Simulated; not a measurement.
# SnH3O (SMILES [OH][SnH2]): U-r2SCAN/STO-3G

Aim: the electronic atomisation energy of SnH3O at U-r2SCAN/STO-3G, from 4 runs. 

Program for the calculation: unnamed code.

58 further runs of the same task are left out: 7 that didn't finish, 51 set aside as unsound or not needed.

## Step 1: The structure to begin with

SnH3O: 5 atoms, total charge 0, spin state doublet. As SMILES, `[OH][SnH2]`. Geometry: relaxed at PBE0-D4/def2-TZVP. This is one conformer, not always the lowest.

Bond lengths: O1–Sn2 1.976 Å, O1–H3 0.960 Å, Sn2–H4 1.735 Å, Sn2–H5 1.722 Å. Angles: O1–Sn2–H4 106.9°, O1–Sn2–H5 101.9°, Sn2–O1–H3 113.3°, H4–Sn2–H5 111.7°.

## Step 2: A single-point energy at U-r2SCAN/STO-3G

in.yaml

```yaml
crystal:
  periodic: [false, false, false]
  atoms:
    - symbol: O
      position_ang: [0.707400, -0.732900, 0.861900]
    - symbol: Sn
      position_ang: [0.104500, 0.308800, -0.705500]
    - symbol: H
      position_ang: [0.368600, -1.631300, 0.873200]
    - symbol: H
      position_ang: [-1.606800, 0.061300, -0.845900]
    - symbol: H
      position_ang: [0.476300, 1.920400, -0.224900]
basis:
  gaussian: {orbitals: STO-3G}
accuracy: high
magnetization: {spin_polarized: true, initial_magnetization: 1}
hamiltonian: {xc: r2scan}
```

Run with:

```
dft run in.yaml --threads 1 --pin off --max-ram 2610MiB --events-out events.jsonl --progress --plain --runs-dir runs
```

Standard output:

```text
Warning: RAYON_NUM_THREADS=1 ignored (pool sized by the plan → 1); use --threads N
Functional definition: r2SCAN
  name "r2SCAN"
  parameter k0 = 0.174
  parameter k1 = 0.065
  parameter a1 = 4.9479
  exchange = r2scan_x(k0 = k0, k1 = k1, a1 = a1)
  correlation = r2scan_c
640 factors; integrals over basis functions are off by at most 4.8e-9 eV
mean field evaluation 1: about -164393.5560 eV, gradient 1.3e1 eV
mean field evaluation 2: about -164382.7943 eV, gradient 4.1e1 eV
mean field evaluation 4: about -164394.9335 eV, gradient 6.3e-1 eV
mean field evaluation 8: about -164394.8889 eV, gradient 7.9e-3 eV
mean field evaluation 16: about -164394.8889 eV, gradient 8.7e-6 eV
mean field -164394.88886195 eV, -6041.4007348188 hartree, gradient 4.8e-8 eV, S^2 0.751237; 0 other end points of the search recorded, 0 dependent functions left out
reference -164394.88886285 eV, -6041.4007348518 hartree; 31, 30 occupied and 4, 5 virtual orbitals, 640 factors
Total energy: -164394.88886285 eV, -6041.4007348518 hartree
```

Run time: 8.4 s. Hardware: 1 thread of Arm Neoverse V2, shared host; peak memory 0.25 GiB.

## Step 3: The H atom

in.yaml

```yaml
crystal:
  periodic: [false, false, false]
  atoms:
    - {symbol: H, position_ang: [0.000000, 0.000000, 0.000000]}
basis:
  gaussian: {orbitals: STO-3G}
accuracy: high
magnetization: {spin_polarized: true, initial_magnetization: 1}
hamiltonian: {xc: r2scan}
```

Run the same way, it converges to -0.46646 Eh (log not shown).

## Step 4: The O atom

job.yaml

```yaml
crystal:
  periodic: [false, false, false]
  atoms:
    - {symbol: O, position_ang: [0.000000, 0.000000, 0.000000]}
basis:
  gaussian:
    orbitals: STO-3G
hamiltonian:
  xc: r2scan
magnetization:
  spin_polarized: true
  initial_magnetization: 2
accuracy: high
```

Run the same way, it converges to -74.01525 Eh (log not shown).

## Step 5: The Sn atom, same level

in.yaml

```yaml
crystal:
  periodic: [false, false, false]
  atoms:
    - {symbol: Sn, position_ang: [0.000000, 0.000000, 0.000000]}
basis:
  gaussian:
    orbitals: STO-3G
magnetization:
  spin_polarized: true
  initial_magnetization: 2
hamiltonian:
  xc: r2scan
accuracy: high
```

Run the same way, it converges to -5965.36323 Eh (log not shown).

## Step 6: What came out

At U-r2SCAN/STO-3G:

```
                     quantity           value
       molecule: total energy  -6041.40073 Eh
               molecule: ⟨S²⟩           0.751
         H atom: total energy     -0.46646 Eh
                 H atom: ⟨S²⟩           0.750
         O atom: total energy    -74.01525 Eh
                 O atom: ⟨S²⟩           2.000
        Sn atom: total energy  -5965.36323 Eh
                Sn atom: ⟨S²⟩           2.000
electronic atomisation energy       16.949 eV
```

Taking the molecule apart into free atoms costs 16.95 eV (391 kcal/mol), before zero-point energy and without spin-orbit coupling. In a minimal basis such a difference can be off by several eV, whatever the method. Relativity is left out (molecule) although the molecule holds a heavy atom. Relativity is left out (Sn atom) although the molecule holds a heavy atom.
